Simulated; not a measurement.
# HgS3: further runs on a relaxed guess

This session takes a relaxed cell of HgS3 and sets out to see whether it has a gap, which orbitals make up the states near it and how charge is shared.

Program: an electronic-structure code. Level of theory: DFT PBE, scalar-relativistic, plane waves, PAW. These are calculated values, not measurements.

1 further run of the same task is left out (set aside as unsound or not needed).

## Step 1: The structure to begin with

The structure is cubic, space group Fm-3m (No. 225). The conventional cell has a = 6.651 Å, b = 6.651 Å, c = 6.651 Å, α = 90.00°, β = 90.00°, γ = 90.00°. Around Hg (site symmetry m-3m) lie 8 S at 2.88 Å. Around S (site symmetry -43m) lie 4 Hg at 2.88 Å and 4 S at 2.88 Å. S (site symmetry m-3m) has 8 S at 2.88 Å as nearest neighbours.

As a file:

```
CELL_PARAMETERS angstrom
0.00000 3.32568 3.32568
3.32568 0.00000 3.32568
3.32568 3.32568 0.00000
ATOMIC_POSITIONS crystal
Hg 0.00000 0.00000 0.00000
S 0.75000 0.75000 0.75000
S 0.50000 0.50000 0.50000
S 0.25000 0.25000 0.25000
```

It is the end of an earlier relaxation with the same method, from a generated guess; it needn't be the stable form of this composition. At a tolerance of 0.05 Å it has space group Fm-3m (No. 225); it has 18.39 Å³/atom, an uncorrected energy of +0.87 eV/atom over the elements.

## Step 2: Electronic structure at the relaxed geometry

input.yaml

```yaml
crystal:
  lattice:
    - [0.0, 3.3256798493, 3.3256798493]
    - [3.3256798493, 0.0, 3.3256798493]
    - [3.3256798493, 3.3256798493, 0.0]
  atoms:
    - { symbol: Hg, position: [0.0, 0.0, 0.0] }
    - { symbol: S, position: [0.75, 0.75, 0.75] }
    - { symbol: S, position: [0.5, 0.5, 0.5] }
    - { symbol: S, position: [0.25, 0.25, 0.25] }
basis:
  ecutwfc: 420
kpoints:
  mp_grid: { grid: [12, 12, 12] }
  band_path:
    path:
      - [[0.0, 0.0, 0.0], [0.5, 0.0, 0.5], [0.625, 0.25, 0.625]]
      - [[0.375, 0.375, 0.75], [0.0, 0.0, 0.0], [0.5, 0.5, 0.5], [0.5, 0.25, 0.75], [0.5, 0.0, 0.5]]
    npoints: 14
hamiltonian:
  xc: pbe
scf:
  occupations: { method: gaussian, width: 0.1 }
  n_extra_bands: 10
output:
  forces: true
  stress: true
  eigenvalues: true
  populations: true
  dos: { projected: true, de: 0.02, nscf_kmesh: { grid: [15, 15, 15] } }
  bader: true
  write_density: true
  write_potential: true
  elf: true
  volumetric_format: npy
```

Run with:

```
dft run input.yaml --threads 1 --pin off --max-ram 2048MiB --backend cpu --events-out ev --progress --plain --runs-dir out
```

Output:

```text
Warning: RAYON_NUM_THREADS=1 ignored (pool sized by the plan → 1); use --threads N
scf.n_extra_bands = 10 over 19 filled bands (N_el = 38.0): the run solves 29 bands
Engine: dft, aarch64-unknown-linux-gnu
Pseudopotentials: kind: paw
Pseudopotential: Hg, paw, valence charge 20, recommended cutoff 420 eV (normal), Hg.paw
Pseudopotential: S, paw, valence charge 6, recommended cutoff 420 eV (normal), S.paw
Functional definition: PBE
  parameter kappa = 0.804
  parameter beta = 0.06672455060314922
  exchange = pbe_x(kappa = kappa, mu = beta*pi^2/3)
  correlation = pbe_c(beta = beta)
Crystal: 4 atoms, lattice volume = 73.565 Å³
Basis set: ecut = 420 eV, 1459 PW (Γ), exchange–correlation on 64×64×64 points (8 copies of the dense FFT grid, shifted against one another)
Bands: 29, of which v1, the nominal top of the filled ones, is band 19 counted from 1 (18 counted from 0)
Symmetry: 48 space group operations
Space group: Fm-3m (ITA 225), of the structure as read, at distance tolerance 4.2e-5 Å
k-points: 72 of 1728
Non-local potential: Hg, projectors of the file, l = 0: 3, l = 1: 2, l = 2: 2, l = 3: 1
Non-local potential: S, projectors of the file, l = 0: 2, l = 1: 2, l = 2: 2
PAW form: soft (Blöchl's): semilocal exchange-correlation on the pseudo side does not see the compensation charge
PAW one-centre angular grid: Hg, 590 points (default); XC on 64 Gauss nodes
PAW one-centre angular grid: S, 110 points (default); XC on 64 Gauss nodes
Initial density: superposition of atomic densities (neutral atoms: chi_scale 0, normalization atom), corrected by the library's trained network
Initial wavefunctions: pseudopotential atomic-orbital guess
Functional: x = pbe(κ = 0.804, μ = 0.2195149727645171), c = pbe(β = 0.06672455060314922)
SCF iter   1: F=—  HF=-16516.166975 eV  |F-HF|=—  |Δ(HF+E_count)|=         —  Δρ=3.78e-3  dr2=2.38e-2  ethr=1.77e-3  ⟨swp⟩=5.5  Hψ=9119  notcnv=0  defer=94
preconditioner: auto → Kerker (q_TF=auto, 2.444 Å⁻¹)  [metal: Δε(μ)=0.015 eV  Ē_g=12.244 eV  σ=0.100 eV  W_gap=0.09  n_scr=14 (ndim 8)  ℏωp=23.7 eV  f_vac=0.000  D(μ)=3.60/eV (n_scr^D=26)]
SCF iter   2: F=—  HF=-16516.166217 eV  |F-HF|=—  |Δ(HF+E_count)|=   7.58e-4  Δρ=2.28e-3  dr2=8.94e-3  ethr=6.26e-5  ⟨swp⟩=1.0  Hψ=2664  notcnv=0  defer=125
SCF iter   3: F=—  HF=-16516.165353 eV  |F-HF|=—  |Δ(HF+E_count)|=   8.64e-4  Δρ=2.19e-4  dr2=3.73e-5  ethr=2.35e-5  ⟨swp⟩=1.0  Hψ=1851  notcnv=0  defer=125
SCF iter   4: F=—  HF=-16516.165263 eV  |F-HF|=—  |Δ(HF+E_count)|=   9.01e-5  Δρ=5.87e-5  dr2=4.00e-6  ethr=9.81e-8  ⟨swp⟩=2.3  Hψ=2819  notcnv=0  defer=125
SCF iter   5: F=—  HF=-16516.165263 eV  |F-HF|=—  |Δ(HF+E_count)|=   4.41e-8  Δρ=1.94e-5  dr2=1.83e-7  ethr=1.05e-8  ⟨swp⟩=2.7  Hψ=3144  notcnv=0  defer=125
SCF iter   6: F=-16516.165263 eV  HF=-16516.165263 eV  |F-HF|=2.63e-9  |Δ(HF+E_count)|=   1.97e-8  Δρ=4.50e-6  dr2=1.17e-8  ethr=2.63e-10  ⟨swp⟩=12.1  Hψ=12806  notcnv=0
SCF 1 converged in 6 iterations: F = -16516.165263 eV  dr2 = 1.17e-8
NSCF: frozen V_eff on 86 k-points
NSCF: frozen V_eff on 120 k-points
SCF converged after 6 iterations
Free energy (F): -16516.165263 eV
Harris-Foulkes:  -16516.165263 eV  (|F-HF|=2.63e-9)
Internal energy: -16516.146357 eV  (E = F + TS)
E sigma→0 (E₀):  -16516.155810 eV
Entropy (-TS):   -0.018906 eV (-4.726 meV/atom)
Fermi energy:    10.051834 eV
--- Per-component energies (eV) ---
  E_band       = -399.789181
  E_kinetic    = 914.111276
  E_local      = -3316.834415  (includes V_loc(G=0)·N_el)
  E_nonlocal   = 161.307345
  E_hartree    = 1407.886925
  E_xc         = -507.025156
  E_vxc        = -518.586824  (∫ρ·V_xc dr)
  E_paw        = -11744.724307  (= ΣΔE_a)
  E_vpaw       = -455.564645  (= ΣTr[D̂ρ^β])
  E_aug_tail   = 0.000940  (compensation charges beyond the density's cutoff)
  E_ewald      = -3430.868966
  E_smearing   = -0.018906  (= −TS)
  E_closure    = 0.000000  (closes the sum)
  Σ components = -16516.165263   (vs F -16516.165263, Δ=0.00e0)
--- Forces (eV/Å), atoms counted from 1 ---
  atom   1  Hg    -0.00000000    -0.00000000     0.00000000
  atom   2  S      0.00000000    -0.00000000     0.00000000
  atom   3  S      0.00000000    -0.00000000     0.00000000
  atom   4  S      0.00000000     0.00000000    -0.00000000
  max |Σ_I F_I| component: 4.63e-17 eV/Å
--- Stress (GPa, compression-positive) ---
       -0.003552      -0.000000       0.000000
       -0.000000      -0.003552       0.000000
       -0.000000      -0.000000      -0.003552
  P = ⅓ Tr σ = -0.0036 GPa (-0.036 kbar)
--- Band table (eV; the first three rows and the last of 72) ---
  k-point 0: bands = ["-104.2416", "-52.7053", "-52.7053", "-52.7053", "-4.8800", "-1.1994", "-0.3018", "3.1008", "3.1008", "3.1008", "3.7856", "3.7856", "6.8147", "6.8147", "6.8147", "8.0197", "8.0197", "8.0197", "9.4852", "9.4852", "9.4852", "9.6983", "16.2499", "16.2499", "17.3536", "17.3536", "17.3536", "22.5633", "22.5633"]
  k-point 1: bands = ["-104.2416", "-52.7053", "-52.7053", "-52.7053", "-4.8277", "-1.2603", "-0.3682", "3.1137", "3.1137", "3.1746", "3.7689", "3.7689", "6.7756", "6.8028", "6.8028", "7.8208", "7.9770", "7.9770", "8.9791", "9.5618", "9.5618", "10.7034", "16.2457", "16.2457", "17.0657", "17.4667", "17.4667", "22.4822", "22.4822"]
  k-point 2: bands = ["-104.2416", "-52.7053", "-52.7053", "-52.7053", "-4.6734", "-1.4333", "-0.5489", "3.1446", "3.1446", "3.3940", "3.7315", "3.7315", "6.3428", "6.7763", "6.7763", "7.6422", "7.8403", "7.8403", "9.1692", "9.7954", "9.7954", "11.7254", "16.2072", "16.2072", "16.5937", "17.7848", "17.7848", "22.3062", "22.3062"]
  k-point 71: bands = ["-104.2416", "-52.7053", "-52.7053", "-52.7053", "-2.6173", "-2.4836", "-2.4836", "3.0056", "3.6474", "3.7877", "3.7877", "3.9135", "4.0828", "6.3441", "6.3441", "6.8547", "8.7022", "9.6199", "10.2294", "10.6419", "10.6419", "12.8205", "16.8636", "16.8636", "16.9372", "19.6422", "19.6422", "19.9725", "21.6634"]
--- Löwdin populations: 4 sites ---
  site symbol       q [e]
     0     Hg     19.0077
     1      S      6.3291
     2      S      6.0378
     3      S      6.3291
  spilling = 0.007797 (of n_electrons = 38.000000)
--- Bader charges: 4 sites ---
  site symbol  charge [e]  shift [e]
     0     Hg      0.5130     0.0000
     1      S     -0.2295     0.0000
     2      S     -0.0540     0.0000
     3      S     -0.2295     0.0000
  estimated error of the sums over rays = 1.9e-4 e
```

Run time: 38 s. Hardware: 1 thread of Arm Neoverse V1, shared host; peak memory 0.42 GiB.

By site:

```csv
atom,Löwdin electrons,Bader charge (e),Bader volume (Å³)
Hg1,19.01,+0.51,19.0
S2,6.33,-0.23,18.3
S3,6.04,-0.05,18.0
S4,6.33,-0.23,18.3
```

The Löwdin counts miss 0.30 of the 38 electrons, which the atomic orbitals do not span, so they are no charges.

bands.tsv at the labelled points (eV, zero at the Fermi level; the bands nearest the Fermi level):

| point | band 16 | band 17 | band 18 | band 19 | band 20 | band 21 | band 22 | band 23 |
| --- | --- | --- | --- | --- | --- | --- | --- | --- |
| Γ | -2.03 | -2.03 | -2.03 | -0.57 | -0.57 | -0.57 | -0.35 | 6.20 |
| X | -1.41 | -0.18 | -0.18 | -0.09 | 0.62 | 0.62 | 1.81 | 7.35 |
| U | -2.74 | -0.64 | -0.56 | -0.11 | 0.37 | 0.65 | 2.36 | 7.04 |
| K | -2.74 | -0.64 | -0.56 | -0.11 | 0.37 | 0.65 | 2.36 | 7.04 |
| Γ | -2.03 | -2.03 | -2.03 | -0.57 | -0.57 | -0.57 | -0.35 | 6.20 |
| L | -2.93 | -2.93 | -1.63 | -0.07 | 1.01 | 1.01 | 2.32 | 5.38 |
| W | -3.20 | -1.35 | -0.43 | 0.18 | 0.59 | 0.59 | 2.77 | 6.81 |
| X | -1.41 | -0.18 | -0.18 | -0.09 | 0.62 | 0.62 | 1.81 | 7.35 |

States per cell in windows of 1 eV, from dos.tsv and pdos.tsv (zero at the Fermi level):

```
from  to  total  Hg 6s  Hg 5d  S 3p
  -7  -6   9.85   0.17   8.25  1.28
  -6  -5   1.87   0.26   0.76  0.72
  -5  -4   1.84   0.08   0.22  1.44
  -4  -3   2.45   0.05   0.24  2.03
  -3  -2   2.39   0.14   0.12  1.94
  -2  -1   2.37   0.08   0.11  2.08
  -1   0   3.26   0.19   0.07  2.87
   0   1   3.39   0.04   0.07  3.14
   1   2   1.11   0.23   0.01  0.82
   2   3   1.46   0.56   0.00  0.84
   3   4   0.00   0.00   0.00  0.00
   4   5   0.00   0.00   0.00  0.00
   5   6   1.18   0.00   0.00  0.07
```

A further 14 or so states lie below the table's range.

Axes a, b and c in the maps are those of this run's conventional cell (a, b, c = 6.651, 6.651, 6.651 Å).

Density in a lattice plane of the grid's cell (edges 6.65 and 6.65 Å, at 0.000 of the third edge), which holds Hg and S.

Ten even steps from ' ' (0.02 e/Å³) to '@' (17.39 e/Å³):
```
##++::                                      ::++
::::..                                      ..::
                                                
                                                
                                                
                                                
                                                
                    ..::::::..                  
                    ::++##++::                  
                  ..--##@@##--..                
                    ::++##++::                  
                    ..::::::..                  
                                                
                                                
                                                
                                                
                                                
::::..                                      ..::
##++::                                      ::++
@@##--..                                  ..--##
```
Columns run along the first of these edges and rows up along the second, over one cell in 24 and 20 even steps from the bottom left corner. Atoms in the plane (fractional): Hg at (0.00, 0.00), Hg at (0.50, 0.50), S at (0.00, 0.50), S at (0.50, 0.00).

ELF in the same plane.

Values, 12 rows by 12 columns:
```
0.53 0.45 0.22 0.08 0.45 0.84 0.72 0.84 0.45 0.08 0.22 0.45
0.29 0.22 0.12 0.07 0.12 0.45 0.62 0.45 0.12 0.07 0.12 0.22
0.08 0.08 0.07 0.06 0.07 0.08 0.08 0.08 0.07 0.06 0.07 0.08
0.62 0.45 0.12 0.07 0.12 0.22 0.29 0.22 0.12 0.07 0.12 0.45
0.72 0.84 0.45 0.08 0.22 0.45 0.53 0.45 0.22 0.08 0.45 0.84
0.01 0.72 0.62 0.08 0.29 0.53 0.79 0.53 0.29 0.08 0.62 0.72
0.72 0.84 0.45 0.08 0.22 0.45 0.53 0.45 0.22 0.08 0.45 0.84
0.62 0.45 0.12 0.07 0.12 0.22 0.29 0.22 0.12 0.07 0.12 0.45
0.08 0.08 0.07 0.06 0.07 0.08 0.08 0.08 0.07 0.06 0.07 0.08
0.29 0.22 0.12 0.07 0.12 0.45 0.62 0.45 0.12 0.07 0.12 0.22
0.53 0.45 0.22 0.08 0.45 0.84 0.72 0.84 0.45 0.08 0.22 0.45
0.79 0.53 0.29 0.08 0.62 0.72 0.01 0.72 0.62 0.08 0.29 0.53
```
Columns run along the first of these edges and rows up along the second, over one cell in 12 and 12 even steps from the bottom left corner. Atoms in the plane (fractional): Hg at (0.00, 0.00), Hg at (0.50, 0.50), S at (0.00, 0.50), S at (0.50, 0.00).

Both are smooth fields of the valence electrons: close to the nuclei they are not physical.

The highest ELF values outside the cores: 0.86 in the shell around S, 0.8 Å from S.

## Step 3: The same system, input altered

input.yaml

```yaml
crystal:
  lattice:
    - [0.0, 3.3256798493, 3.3256798493]
    - [3.3256798493, 0.0, 3.3256798493]
    - [3.3256798493, 3.3256798493, 0.0]
  atoms:
    - { symbol: Hg, position: [0.0, 0.0, 0.0] }
    - { symbol: S, position: [0.75, 0.75, 0.75] }
    - { symbol: S, position: [0.5, 0.5, 0.5] }
    - { symbol: S, position: [0.25, 0.25, 0.25] }
basis:
  ecutwfc: 420
kpoints:
  mp_grid: { grid: [12, 12, 12] }
hamiltonian:
  xc: pbe
scf:
  occupations: { method: gaussian, width: 0.1 }
  max_iter: 100
output:
  forces: true
  eigenvalues: true
  stress: true
accuracy: many
```

Run with:

```
dft run input.yaml --threads 1 --pin off --max-ram 2048MiB --backend cpu --events-out ev --progress --plain --runs-dir out
```

Output:

```text
Error: YAML parse error: error: line 24 column 1: unknown variant `many`, expected one of low, medium, high
  --> <input>:24:1
   |
22 |   eigenvalues: true
23 |   stress: true
24 | accuracy: many
   | ^ unknown variant `many`, expected one of low, medium, high
```

It took 0.02 s on 1 thread of Arm Neoverse V1, shared host; peak memory 0.022 GiB.

## Step 4: What went wrong

Nothing was computed: the input was turned down at the start. Its message: «line 24 column 1: unknown variant `many`, expected one of low, medium, high»

In the input, accuracy is many. A value is not one that its key takes.

What to do: delete accuracy (the default then holds).

## Step 5: Summary of results

```
                 quantity                         value
                      gap                  none (metal)
states at the Fermi level          3.36 per eV per cell
            Bader charges  Hg +0.51, S -0.23 to -0.05 e
```

**Reading.** There is no gap at this level. Of the projected weight within 0.25 eV of the Fermi level, the largest part is S 3p (92 %). Bader charges reach 0.5 e, so charge transfer in this metal is moderate. Spin-orbit coupling is left out, which matters for the bands of Hg.
